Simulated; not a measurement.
# Zr2B3: one candidate structure

Where does Zr2B3 go from the start given, Ga3Ni2 type (P-3m1, No. 164)?

Method: DFT r2SCAN, scalar-relativistic, plane waves, PAW.

**1. The structure to begin with**

It takes space group P-3m1 (No. 164, trigonal). The conventional cell has a = 3.626 Å, b = 3.626 Å, c = 4.378 Å, α = 90.00°, β = 90.00°, γ = 120.00°. Zr (site symmetry 3m) has 8 B at 2.13 to 2.34 Å and 3 Zr at 2.42 Å as nearest neighbours. Around B (site symmetry -3m) lie 6 Zr at 2.18 Å. Around B (site symmetry 3m) lie 5 Zr at 2.13 to 2.34 Å.

Coordinates:

```cif
data_structure
_symmetry_space_group_name_H-M 'P 1'
_symmetry_Int_Tables_number 1
_cell_length_a 3.6260
_cell_length_b 3.6260
_cell_length_c 4.3780
_cell_angle_alpha 90.000
_cell_angle_beta 90.000
_cell_angle_gamma 120.000
_cell_volume 49.85
loop_
_atom_site_label
_atom_site_type_symbol
_atom_site_fract_x
_atom_site_fract_y
_atom_site_fract_z
_atom_site_occupancy
Zr1 Zr 0.33333 0.66667 0.13800 1
Zr2 Zr 0.66667 0.33333 0.86200 1
B1 B 0.00000 0.00000 0.00000 1
B2 B 0.33333 0.66667 0.62500 1
B3 B 0.66667 0.33333 0.37500 1
```

**2. A first look at the start**

Input file input.yaml:

```yaml
crystal:
  lattice:
    - [3.6259842363, 0.0, 0.0]
    - [-1.8129921181, 3.1401944623, 0.0]
    - [0.0, 0.0, 4.3780415766]
  atoms:
    - { symbol: Zr, position: [0.3333333333, 0.6666666667, 0.138] }
    - { symbol: Zr, position: [0.6666666667, 0.3333333333, 0.862] }
    - { symbol: B, position: [0.0, 0.0, 0.0] }
    - { symbol: B, position: [0.3333333333, 0.6666666667, 0.625] }
    - { symbol: B, position: [0.6666666667, 0.3333333333, 0.375] }
basis:
  ecutwfc: 500
kpoints:
  mp_grid: { grid: [6, 6, 4] }
hamiltonian:
  xc: r2scan
scf:
  occupations: { method: gaussian, width: 0.1 }
  lower_state_search: "off"
output:
  forces: true
  stress: true
  eigenvalues: true
```

Launch:

```console
> dft run input.yaml --threads 1 --pin off --max-ram 2560MiB --backend cpu --events-out ev --progress --plain --runs-dir out
```

What it wrote (excerpt; [...] marks lines left out):

```text
[...]
SCF converged after 7 iterations
Free energy (F): -8849.885190 eV
[...]
E sigma→0 (E₀):  -8849.882016 eV
Entropy (-TS):   -0.006349 eV (-1.270 meV/atom)
Fermi energy:    17.234738 eV
[...]
--- Forces (eV/Å), atoms counted from 1 ---
  atom   1  Zr    -0.00000000     0.00000000     7.82243592
  atom   2  Zr     0.00000000    -0.00000000    -7.82243592
  atom   3  B      0.00000000    -0.00000000     0.00000000
  atom   4  B     -0.00000000    -0.00000000    -2.30108503
  atom   5  B      0.00000000     0.00000000     2.30108503
[...]
--- Stress (GPa, compression-positive) ---
       93.457160       0.000000       0.000000
        0.000000      93.457160       0.000000
        0.000000       0.000000     117.807260
  P = ⅓ Tr σ = 101.5739 GPa (1015.739 kbar)
--- Band table (eV; the first three rows and the last of 24) ---
  k-point 0: bands = ["-32.7807", "-31.2809", "-10.8411", "-10.8411", "-10.3823", "-9.4162", "-8.8411", "-8.8411", "6.1274", "9.9896", "11.3434", "11.5919", "11.5919", "15.8354", "15.8354", "16.4195", "16.4195", "19.1395", "19.8904", "21.6321", "21.6321", "22.1392"]
[...]
```

Wall time 10 s (1 thread of an x86-64 CPU, shared host); peak memory 0.45 GiB.

Read-out: pressure 101.6 GPa, largest force 7.82 eV/Å, gap on this mesh none (metal). Stress or forces are large, so a loose relaxation on a coarse mesh comes first.

**3. Coarse relaxation**

input.yaml, as its differences from that of step 2:

```diff
@@ -24 +24,6 @@
   eigenvalues: true
+relax:
+  adjacent_minimum: "off"
+  f_tol: 0.04
+  max_steps: 70
+  cell: { stress_tol: 0.4 }
```

Launch:

```console
> dft run input.yaml --threads 1 --pin off --max-ram 2560MiB --backend cpu --events-out ev --progress --plain --runs-dir out
```

What it wrote:

```text
Warning: RAYON_NUM_THREADS=1 ignored (pool sized by the plan → 1); use --threads N
Engine: dft, x86_64-unknown-linux-gnu
Pseudopotentials: kind: paw
Pseudopotential: Zr, paw, valence charge 12, recommended cutoff 500 eV (meta_gga), Zr.paw
Pseudopotential: B, paw, valence charge 3, recommended cutoff 500 eV (meta_gga), B.paw
Functional definition: r2SCAN
  parameter k0 = 0.174
  parameter k1 = 0.065
  parameter a1 = 4.9479
  exchange = r2scan_x(k0 = k0, k1 = k1, a1 = a1)
  correlation = r2scan_c
Crystal: 5 atoms, lattice volume = 49.850 Å³
Basis set: ecut = 500 eV, 1287 PW (Γ), exchange–correlation on 108×108×128 points (64 copies of the dense FFT grid, shifted against one another)
Bands: 22, of which v1, the nominal top of the filled ones, is band 17 counted from 1 (16 counted from 0)
Symmetry: 12 space group operations
Space group: P-3m1 (ITA 164), of the structure as read, at distance tolerance 3.7e-5 Å
k-points: 24 of 144
Non-local potential: Zr, projectors of the file, l = 0: 3, l = 1: 2, l = 2: 2, l = 3: 2
Non-local potential: B, projectors of the file, l = 0: 2, l = 1: 2, l = 2: 1
PAW form: soft (Blöchl's): semilocal exchange-correlation on the pseudo side does not see the compensation charge
PAW frozen core: Zr, regenerated for the run's functional (the file was generated under x = pbe(κ = 0.804, μ = 0.2195149727645171), c = pbe(β = 0.06672455060314922))
PAW frozen core: B, regenerated for the run's functional (the file was generated under x = pbe(κ = 0.804, μ = 0.2195149727645171), c = pbe(β = 0.06672455060314922))
PAW one-centre angular grid: Zr, 590 points (default); XC on 160 Gauss nodes
PAW one-centre angular grid: B, 302 points (default); XC on 160 Gauss nodes
Initial density: superposition of atomic densities (neutral atoms: chi_scale 0, normalization atom), corrected by the library's trained network
Initial wavefunctions: pseudopotential atomic-orbital guess
Functional: x = r2scan, c = r2scan; τ floored in thin density (d = 2e-4 eV/Å³)
SCF iter   1: F=-8849.782499 eV  HF=-8849.716254 eV  |F-HF|=6.62e-2  |Δ(HF+E_count)|=         —  Δρ=1.26e-2  dr2=1.74e-1  dr2_τ=4.61e-1  ethr=1.77e-3  ⟨swp⟩=6.1  Hψ=2552  notcnv=0
preconditioner: auto → Resta (q_TF=auto, 2.547 Å⁻¹)  ε∞=10.0  [insulator: Δε(μ)=0.190 eV  Ē_g=7.223 eV  σ=0.100 eV  W_gap=0.81  n_scr=20 (ndim 8)  ℏωp=21.7 eV  f_vac=0.003  D(μ)=1.10/eV (n_scr^D=2)  ε∞_Penn≈10.0]
SCF iter   2: F=-8849.859027 eV  HF=-8849.873166 eV  |F-HF|=1.41e-2  |Δ(HF+E_count)|=   1.57e-1  Δρ=8.45e-3  dr2=6.16e-2  dr2_τ=1.40e-3  ethr=5.27e-4  ⟨swp⟩=2.5  Hψ=1244  notcnv=0  defer=18
SCF iter   3: F=-8849.884518 eV  HF=-8849.884923 eV  |F-HF|=4.05e-4  |Δ(HF+E_count)|=   1.18e-2  Δρ=1.86e-3  dr2=2.19e-3  dr2_τ=4.53e-4  ethr=1.87e-4  ⟨swp⟩=2.4  Hψ=987  notcnv=0  defer=18
SCF iter   4: F=-8849.885141 eV  HF=-8849.885149 eV  |F-HF|=7.94e-6  |Δ(HF+E_count)|=   2.26e-4  Δρ=7.67e-4  dr2=3.98e-4  dr2_τ=2.04e-5  ethr=6.62e-6  ⟨swp⟩=2.2  Hψ=828  notcnv=0  defer=18
SCF iter   5: F=-8849.885186 eV  HF=-8849.885182 eV  |F-HF|=4.24e-6  |Δ(HF+E_count)|=   3.28e-5  Δρ=2.12e-4  dr2=2.70e-5  dr2_τ=1.74e-6  ethr=1.20e-6  ⟨swp⟩=2.0  Hψ=784  notcnv=0  defer=18
SCF iter   6: F=-8849.885190 eV  HF=-8849.885190 eV  |F-HF|=1.02e-7  |Δ(HF+E_count)|=   8.10e-6  Δρ=5.07e-5  dr2=1.34e-6  dr2_τ=8.86e-8  ethr=8.19e-8  ⟨swp⟩=2.0  Hψ=697  notcnv=0  defer=18
SCF iter   7: F=-8849.885190 eV  HF=-8849.885190 eV  |F-HF|=1.88e-8  |Δ(HF+E_count)|=   4.47e-7  Δρ=1.17e-5  dr2=7.20e-8  dr2_τ=8.21e-9  ethr=3.03e-10  ⟨swp⟩=7.8  Hψ=2580  notcnv=0
SCF 1 converged in 7 iterations: F = -8849.885190 eV  dr2 = 7.20e-8
relax step   1: F+E_penalty+E_count = -8849.88519040 eV  Δ(F+E_penalty+E_count) = +0.000e0 eV  max|allowed force component| = 7.822e0 eV/Å  Δτ_max = 0.0000 Å  P = +101.574 GPa  Ω = 49.850 Å³  (7 SCF iters, dr2 threshold 1.00e-7 eV, accepted)
Crystal: 5 atoms, lattice volume = 55.989 Å³
Basis set: ecut = 500 eV, 1409 PW (Γ), exchange–correlation on 108×108×128 points (64 copies of the dense FFT grid, shifted against one another)
Initial density: handed on by an earlier stage of this run
Initial wavefunctions: those handed on with the density
iter 1 solved again at ethr=2.99e-3 eV; its pass at ethr=3.10e-3 eV (dr2=9.88e-1 eV) is discarded
SCF iter   1: F=-8853.450833 eV  HF=-8853.563386 eV  |F-HF|=1.13e-1  |Δ(HF+E_count)|=         —  Δρ=2.44e-2  dr2=9.98e-1  dr2_τ=1.56e0  ethr=2.99e-3  ⟨swp⟩=1.0  Hψ=3474  notcnv=0
preconditioner: auto → Kerker (q_TF=auto, 2.498 Å⁻¹)  [metal: Δε(μ)=0.073 eV  Ē_g=6.701 eV  σ=0.100 eV  W_gap=0.39  n_scr=20 (ndim 8)  ℏωp=20.5 eV  f_vac=0.004  D(μ)=2.14/eV (n_scr^D=20)]
SCF iter   2: F=-8853.970733 eV  HF=-8854.161975 eV  |F-HF|=1.91e-1  |Δ(HF+E_count)|=   5.99e-1  Δρ=1.36e-2  dr2=2.63e-1  dr2_τ=4.52e-3  ethr=2.99e-3  ⟨swp⟩=2.4  Hψ=993  notcnv=0
SCF iter   3: F=-8854.089670 eV  HF=-8854.109346 eV  |F-HF|=1.97e-2  |Δ(HF+E_count)|=   5.26e-2  Δρ=4.23e-3  dr2=3.11e-2  dr2_τ=1.06e-3  ethr=7.96e-4  ⟨swp⟩=2.2  Hψ=1025  notcnv=0  defer=21
SCF iter   4: F=-8854.100184 eV  HF=-8854.102299 eV  |F-HF|=2.12e-3  |Δ(HF+E_count)|=   7.05e-3  Δρ=1.90e-3  dr2=5.43e-3  dr2_τ=2.23e-4  ethr=9.43e-5  ⟨swp⟩=2.1  Hψ=774  notcnv=0  defer=21
SCF iter   5: F=-8854.101748 eV  HF=-8854.101728 eV  |F-HF|=1.94e-5  |Δ(HF+E_count)|=   5.71e-4  Δρ=7.09e-4  dr2=3.30e-4  dr2_τ=1.95e-5  ethr=1.65e-5  ⟨swp⟩=2.0  Hψ=797  notcnv=0  defer=21
SCF iter   6: F=-8854.101790 eV  HF=-8854.101789 eV  |F-HF|=1.07e-6  |Δ(HF+E_count)|=   6.07e-5  Δρ=1.35e-4  dr2=1.17e-5  dr2_τ=6.58e-7  ethr=9.99e-7  ⟨swp⟩=2.0  Hψ=707  notcnv=0  defer=21
SCF iter   7: F=-8854.101792 eV  HF=-8854.101792 eV  |F-HF|=1.11e-9  |Δ(HF+E_count)|=   3.26e-6  Δρ=3.62e-5  dr2=7.35e-7  dr2_τ=3.21e-8  ethr=3.54e-8  ⟨swp⟩=2.2  Hψ=757  notcnv=0  defer=21
SCF iter   8: F=-8854.101792 eV  HF=-8854.101792 eV  |F-HF|=2.81e-8  |Δ(HF+E_count)|=   1.91e-7  Δρ=9.01e-6  dr2=6.56e-8  dr2_τ=2.84e-9  ethr=1.52e-9  ⟨swp⟩=8.8  Hψ=2508  notcnv=0
SCF 2 converged in 8 iterations: F = -8854.101792 eV  dr2 = 6.56e-8
relax step   2: F+E_penalty+E_count = -8854.10179218 eV  Δ(F+E_penalty+E_count) = -4.217e0 eV  max|allowed force component| = 4.762e0 eV/Å  Δτ_max = 0.0833 Å  P = +55.436 GPa  Ω = 55.989 Å³  energy of the carried Pulay correction = -2.417e-3 eV  (8 SCF iters, dr2 threshold 5.00e-7 eV, accepted)
Crystal: 5 atoms, lattice volume = 61.169 Å³
Basis set: ecut = 500 eV, 1547 PW (Γ), exchange–correlation on 108×108×128 points (64 copies of the dense FFT grid, shifted against one another)
SCF iter   1: F=-8855.769252 eV  HF=-8855.831642 eV  |F-HF|=6.24e-2  |Δ(HF+E_count)|=         —  Δρ=2.38e-2  dr2=1.03e0  dr2_τ=2.36e0  ethr=3.10e-3  ⟨swp⟩=6.8  Hψ=2651  notcnv=0
preconditioner: auto → Resta (q_TF=auto, 2.462 Å⁻¹)  ε∞=10.3  [insulator: Δε(μ)=0.146 eV  Ē_g=6.404 eV  σ=0.100 eV  W_gap=0.70  n_scr=20 (ndim 8)  ℏωp=19.6 eV  f_vac=0.001  D(μ)=1.58/eV (n_scr^D=8)  ε∞_Penn≈10.3]
SCF iter   2: F=-8856.424626 eV  HF=-8856.492187 eV  |F-HF|=6.76e-2  |Δ(HF+E_count)|=   6.61e-1  Δρ=1.06e-2  dr2=1.16e-1  dr2_τ=6.14e-3  ethr=3.10e-3  ⟨swp⟩=2.5  Hψ=1146  notcnv=0  defer=22
SCF iter   3: F=-8856.467256 eV  HF=-8856.475628 eV  |F-HF|=8.37e-3  |Δ(HF+E_count)|=   1.66e-2  Δρ=3.95e-3  dr2=1.75e-2  dr2_τ=3.14e-4  ethr=3.51e-4  ⟨swp⟩=2.0  Hψ=773  notcnv=0  defer=22
SCF iter   4: F=-8856.471605 eV  HF=-8856.471895 eV  |F-HF|=2.89e-4  |Δ(HF+E_count)|=   3.73e-3  Δρ=1.07e-3  dr2=1.36e-3  dr2_τ=1.55e-4  ethr=5.30e-5  ⟨swp⟩=2.0  Hψ=771  notcnv=0  defer=22
SCF iter   5: F=-8856.471857 eV  HF=-8856.471841 eV  |F-HF|=1.53e-5  |Δ(HF+E_count)|=   5.34e-5  Δρ=4.50e-4  dr2=1.59e-4  dr2_τ=3.24e-6  ethr=4.12e-6  ⟨swp⟩=2.0  Hψ=781  notcnv=0  defer=22
SCF iter   6: F=-8856.471870 eV  HF=-8856.471869 eV  |F-HF|=9.94e-7  |Δ(HF+E_count)|=   2.74e-5  Δρ=7.76e-5  dr2=3.42e-6  dr2_τ=3.57e-7  ethr=4.83e-7  ⟨swp⟩=2.0  Hψ=724  notcnv=0  defer=21
SCF iter   7: F=-8856.471870 eV  HF=-8856.471870 eV  |F-HF|=5.74e-9  |Δ(HF+E_count)|=   1.44e-6  Δρ=1.39e-5  dr2=1.29e-7  dr2_τ=5.91e-9  ethr=1.52e-9  ⟨swp⟩=9.9  Hψ=2659  notcnv=0
SCF 3 converged in 7 iterations: F = -8856.471870 eV  dr2 = 1.29e-7
relax step   3: F+E_penalty+E_count = -8856.47187003 eV  Δ(F+E_penalty+E_count) = -2.370e0 eV  max|allowed force component| = 1.724e0 eV/Å  Δτ_max = 0.1174 Å  P = +27.546 GPa  Ω = 61.169 Å³  energy of the carried Pulay correction = -4.249e-3 eV  (7 SCF iters, dr2 threshold 5.00e-7 eV, accepted)
[... 11 lines left out ...]
relax step   4: F+E_penalty+E_count = -8858.13366245 eV  Δ(F+E_penalty+E_count) = -1.662e0 eV  max|allowed force component| = 1.983e0 eV/Å  Δτ_max = 0.1663 Å  P = +3.710 GPa  Ω = 68.423 Å³  energy of the carried Pulay correction = -6.550e-3 eV  (7 SCF iters, dr2 threshold 5.00e-7 eV, accepted)
[... 11 lines left out ...]
relax step   5: F+E_penalty+E_count = -8858.49607725 eV  Δ(F+E_penalty+E_count) = -3.624e-1 eV  max|allowed force component| = 1.635e0 eV/Å  Δτ_max = 0.1940 Å  P = -5.447 GPa  Ω = 72.200 Å³  energy of the carried Pulay correction = -7.642e-3 eV  (7 SCF iters, dr2 threshold 5.00e-7 eV, accepted)
[... 11 lines left out ...]
relax step   6: F+E_penalty+E_count = -8858.63119174 eV  Δ(F+E_penalty+E_count) = -1.351e-1 eV  max|allowed force component| = 1.230e0 eV/Å  Δτ_max = 0.0235 Å  P = -2.967 GPa  Ω = 70.498 Å³  energy of the carried Pulay correction = -7.158e-3 eV  (6 SCF iters, dr2 threshold 5.00e-7 eV, accepted)
[... 12 lines left out ...]
relax step   7: F+E_penalty+E_count = -8858.86000223 eV  Δ(F+E_penalty+E_count) = -2.288e-1 eV  max|allowed force component| = 1.532e-1 eV/Å  Δτ_max = 0.1135 Å  P = -1.503 GPa  Ω = 68.800 Å³  energy of the carried Pulay correction = -6.662e-3 eV  (7 SCF iters, dr2 threshold 5.00e-7 eV, accepted)
[... 11 lines left out ...]
relax step   8: F+E_penalty+E_count = -8858.86512568 eV  Δ(F+E_penalty+E_count) = -5.123e-3 eV  max|allowed force component| = 1.934e-2 eV/Å  Δτ_max = 0.0088 Å  P = +0.331 GPa  Ω = 67.925 Å³  energy of the carried Pulay correction = -6.401e-3 eV  (6 SCF iters, dr2 threshold 5.00e-7 eV, accepted)
[... 8 lines left out ...]
relax step   9: F+E_penalty+E_count = -8858.86538276 eV  Δ(F+E_penalty+E_count) = -2.571e-4 eV  max|allowed force component| = 2.783e-3 eV/Å  Δτ_max = 0.0020 Å  P = +0.012 GPa  Ω = 68.083 Å³  energy of the carried Pulay correction = -6.448e-3 eV  (4 SCF iters, dr2 threshold 5.00e-7 eV, accepted)
Basis set: ecut = 500 eV, 1729 PW (Γ), exchange–correlation on 120×120×160 points (64 copies of the dense FFT grid, shifted against one another)
Initial wavefunctions: pseudopotential atomic-orbital guess (no wavefunctions were taken with the density)
iter 1 solved again at ethr=1.54e-7 eV; its pass at ethr=3.10e-3 eV (dr2=5.07e-5 eV) is discarded
SCF iter   1: F=-8858.881462 eV  HF=-8858.881249 eV  |F-HF|=2.13e-4  |Δ(HF+E_count)|=         —  Δρ=9.24e-4  dr2=6.99e-5  dr2_τ=5.02e-4  ethr=1.54e-7  ⟨swp⟩=3.2  Hψ=4123  notcnv=0
preconditioner: auto → Kerker (q_TF=auto, 2.418 Å⁻¹)  [metal: Δε(μ)=0.079 eV  Ē_g=6.361 eV  σ=0.100 eV  W_gap=0.41  n_scr=20 (ndim 8)  ℏωp=18.6 eV  f_vac=0.000  D(μ)=1.38/eV (n_scr^D=8)]
SCF iter   2: F=-8858.881471 eV  HF=-8858.881414 eV  |F-HF|=5.67e-5  |Δ(HF+E_count)|=   1.66e-4  Δρ=4.98e-4  dr2=2.05e-5  dr2_τ=2.21e-5  ethr=1.54e-7  ⟨swp⟩=2.8  Hψ=1099  notcnv=0
SCF iter   3: F=-8858.881475 eV  HF=-8858.881475 eV  |F-HF|=1.14e-8  |Δ(HF+E_count)|=   6.04e-5  Δρ=2.57e-5  dr2=3.94e-7  dr2_τ=8.84e-8  ethr=6.22e-8  ⟨swp⟩=2.0  Hψ=964  notcnv=0
SCF iter   4: F=-8858.881477 eV  HF=-8858.881477 eV  |F-HF|=2.77e-9  |Δ(HF+E_count)|=   2.03e-6  Δρ=9.33e-6  dr2=6.47e-8  dr2_τ=2.92e-9  ethr=1.20e-9  ⟨swp⟩=2.0  Hψ=914  notcnv=0
SCF iter   5: F=-8858.881477 eV  HF=-8858.881477 eV  |F-HF|=5.60e-10  |Δ(HF+E_count)|=   1.65e-8  Δρ=1.48e-6  dr2=3.13e-9  dr2_τ=1.26e-10  ethr=9.70e-12  ⟨swp⟩=3.1  Hψ=2169  notcnv=0
SCF 10 converged in 5 iterations: F = -8858.881477 eV  dr2 = 3.13e-9
relax step  10: F+E_penalty+E_count = -8858.88147677 eV  Δ(F+E_penalty+E_count) = -1.609e-2 eV  max|allowed force component| = 2.390e-3 eV/Å  Δτ_max = 0.0000 Å  P = +0.191 GPa  Ω = 68.083 Å³  stress off target by 2.61e-1 GPa  SCF on the basis re-selected at this cell (its energy is not comparable with the rows above)  (5 SCF iters)
basis re-selected at this cell: Δ(F+E_penalty+E_count) = -1.609e-2 eV, ΔP = +0.179 GPa vs the last step (what re-selecting the basis moved, of the pressure what is left beyond the Pulay correction that the steps carried, after the strain that the cell walked since its last selection, with what the two solves' SCF thresholds leave and, on support functions, any second-order correction that the steps lacked; it is no measure of the basis error at this ecutwfc). The dense FFT grid was sized anew with the basis: this SCF ran on 30×30×40 points, the steps before it on 27×27×32, so part of this shift can come from that change (see relax.cell in the input reference). This SCF's stress stands 2.61e-1 GPa from its target on what of the cell is left free (relax.cell.stress_tol is 4.00e-1 GPa) and its largest allowed force component is 2.39e-3 eV/Å (relax.f_tol is 4.00e-2 eV/Å): within both
SCF converged after 5 iterations
Free energy (F): -8858.881477 eV
Harris-Foulkes:  -8858.881477 eV  (|F-HF|=5.60e-10)
Internal energy: -8858.874577 eV  (E = F + TS)
E sigma→0 (E₀):  -8858.878027 eV
Entropy (-TS):   -0.006900 eV (-1.380 meV/atom)
Fermi energy:    12.507957 eV
--- Per-component energies (eV) ---
  E_band       = -191.539491
  E_kinetic    = 801.053948
  E_local      = -1407.931386  (includes V_loc(G=0)·N_el)
  E_nonlocal   = 194.569747
  E_hartree    = 451.210642
  E_xc         = -403.375028
  E_vxc        = -542.525521  (∫ρ·V_xc dr)
  E_paw        = -6181.492787  (= ΣΔE_a)
  E_vpaw       = -169.523010  (= ΣTr[D̂ρ^β])
  E_aug_tail   = 0.000015  (compensation charges beyond the density's cutoff)
  E_vtau       = 30.393990  (kinetic-family band-sum trace: ∫τ·v_τ [+ j·A + Jᵃ·Aᵃ] dr)
  E_ewald      = -2312.524918
  E_core_change = -0.384809  (= ΣΔE_core)
  E_smearing   = -0.006900  (= −TS)
  E_closure    = -0.000000  (closes the sum)
  Σ components = -8858.881477   (vs F -8858.881477, Δ=0.00e0)
--- Forces (eV/Å), atoms counted from 1 ---
  atom   1  Zr     0.00000000     0.00000000     0.00238951
  atom   2  Zr    -0.00000000    -0.00000000    -0.00238951
  atom   3  B     -0.00000000     0.00000000     0.00000000
  atom   4  B     -0.00000000     0.00000000     0.00018088
  atom   5  B      0.00000000     0.00000000    -0.00018088
  max |Σ_I F_I| component: 1.16e-17 eV/Å
--- Stress (GPa, compression-positive) ---
        0.156681       0.000000       0.000000
        0.000000       0.156681       0.000000
        0.000000       0.000000       0.260551
  P = ⅓ Tr σ = 0.1913 GPa (1.913 kbar)
--- Band table (eV; the first three rows and the last of 24) ---
  k-point 0: bands = ["-37.6312", "-37.5414", "-15.2678", "-15.1252", "-15.1252", "-14.9568", "-14.9568", "-14.6979", "1.6858", "4.6128", "8.3738", "8.5429", "8.5429", "10.0130", "10.0130", "12.7396", "12.9716", "12.9716", "13.6487", "14.1428", "14.1428", "15.0560"]
  k-point 1: bands = ["-37.6182", "-37.5545", "-15.1904", "-15.1006", "-15.1006", "-14.9814", "-14.9814", "-14.7871", "2.0235", "4.5163", "8.3698", "8.3698", "8.4044", "9.8205", "9.8205", "11.5250", "12.4880", "13.5897", "13.5897", "14.3697", "14.8472", "14.8472"]
  k-point 2: bands = ["-37.5903", "-37.5826", "-15.0438", "-15.0438", "-15.0381", "-15.0381", "-15.0148", "-14.9746", "2.4872", "4.2367", "8.2293", "8.2293", "9.0844", "9.6119", "9.6240", "9.6240", "12.3310", "14.1898", "15.1542", "15.1542", "15.3123", "15.3123"]
  k-point 23: bands = ["-37.5771", "-37.5771", "-15.3226", "-15.3226", "-15.1693", "-15.1265", "-14.7978", "-14.7978", "4.9172", "5.9299", "5.9299", "7.7674", "7.7674", "9.3559", "10.8694", "10.8694", "12.1601", "13.0673", "14.7968", "14.7968", "15.2041", "15.7191"]
--- Relaxed structure (9 steps of the walk, 9 accepted, 1 SCFs on fresh bases) ---
  F+E_penalty+E_count = -8858.88147677 eV   max|allowed force component| = 2.390e-3 eV/Å   (the final SCF, on the basis selected at the relaxed cell)
  cell:  # Å, volume = 68.0832 Å³
    - [3.972767797578218, -3.162838514134502e-11, 5.608248421233952e-33]
    - [-1.9863838987617182, 3.4405178360553057, 9.394981836513712e-17]
    - [1.0428168470984279e-27, 1.3098431191154472e-16, 4.9810707340512606]
  atoms:
    - { symbol: Zr, position: [0.3333333333333333, 0.6666666666666666, 0.2475107105374835] }
    - { symbol: Zr, position: [0.6666666666666667, 0.3333333333333332, 0.7524892894625165] }
    - { symbol: B, position: [-1.103416532734808e-34, 4.804304768993066e-34, 4.754793061578913e-19] }
    - { symbol: B, position: [0.3333333333333333, 0.6666666666666666, 0.7359813451773713] }
    - { symbol: B, position: [0.6666666666666667, 0.33333333333333326, 0.26401865482262843] }
```

Wall time 99 s (1 thread of an x86-64 CPU, shared host); peak memory 0.55 GiB.

Relaxation path:

```
step  energy from step 1 (eV/cell)  largest force component (eV/Å)  pressure (GPa)  volume (Å³)
   1                        0.0000                          7.8224          101.57        49.85
   2                       -4.2166                          4.7624           55.44        55.99
   3                       -6.5867                          1.7240           27.55        61.17
   4                       -8.2485                          1.9835            3.71        68.42
   5                       -8.6109                          1.6351           -5.45        72.20
   6                       -8.7460                          1.2297           -2.97        70.50
   7                       -8.9748                          0.1532           -1.50        68.80
   8                       -8.9799                          0.0193            0.33        67.92
   9                       -8.9802                          0.0028            0.01        68.08
  10                       -8.9963                          0.0024            0.19        68.08
```

Step 1 is the start. Step 10 repeats the geometry before it on a plane-wave basis chosen anew for that cell, so its energy need not be comparable with the rows above.

|  | before | after | change |
| --- | --- | --- | --- |
| a (Å) | 3.626 | 3.973 | +9.6 % |
| b (Å) | 3.626 | 3.973 | +9.6 % |
| c (Å) | 4.378 | 4.981 | +13.8 % |
| volume (Å³/atom) | 9.97 | 13.62 | +36.6 % |
| shortest distance (Å) | 2.132 | 2.295 | +7.6 % |
| space group (0.01 Å) | P-3m1 | P-3m1 | same |

Forces and stress were held to the start's 12 operations: a distortion of lower symmetry was not tested.

(Continued in part 2 of 2.)
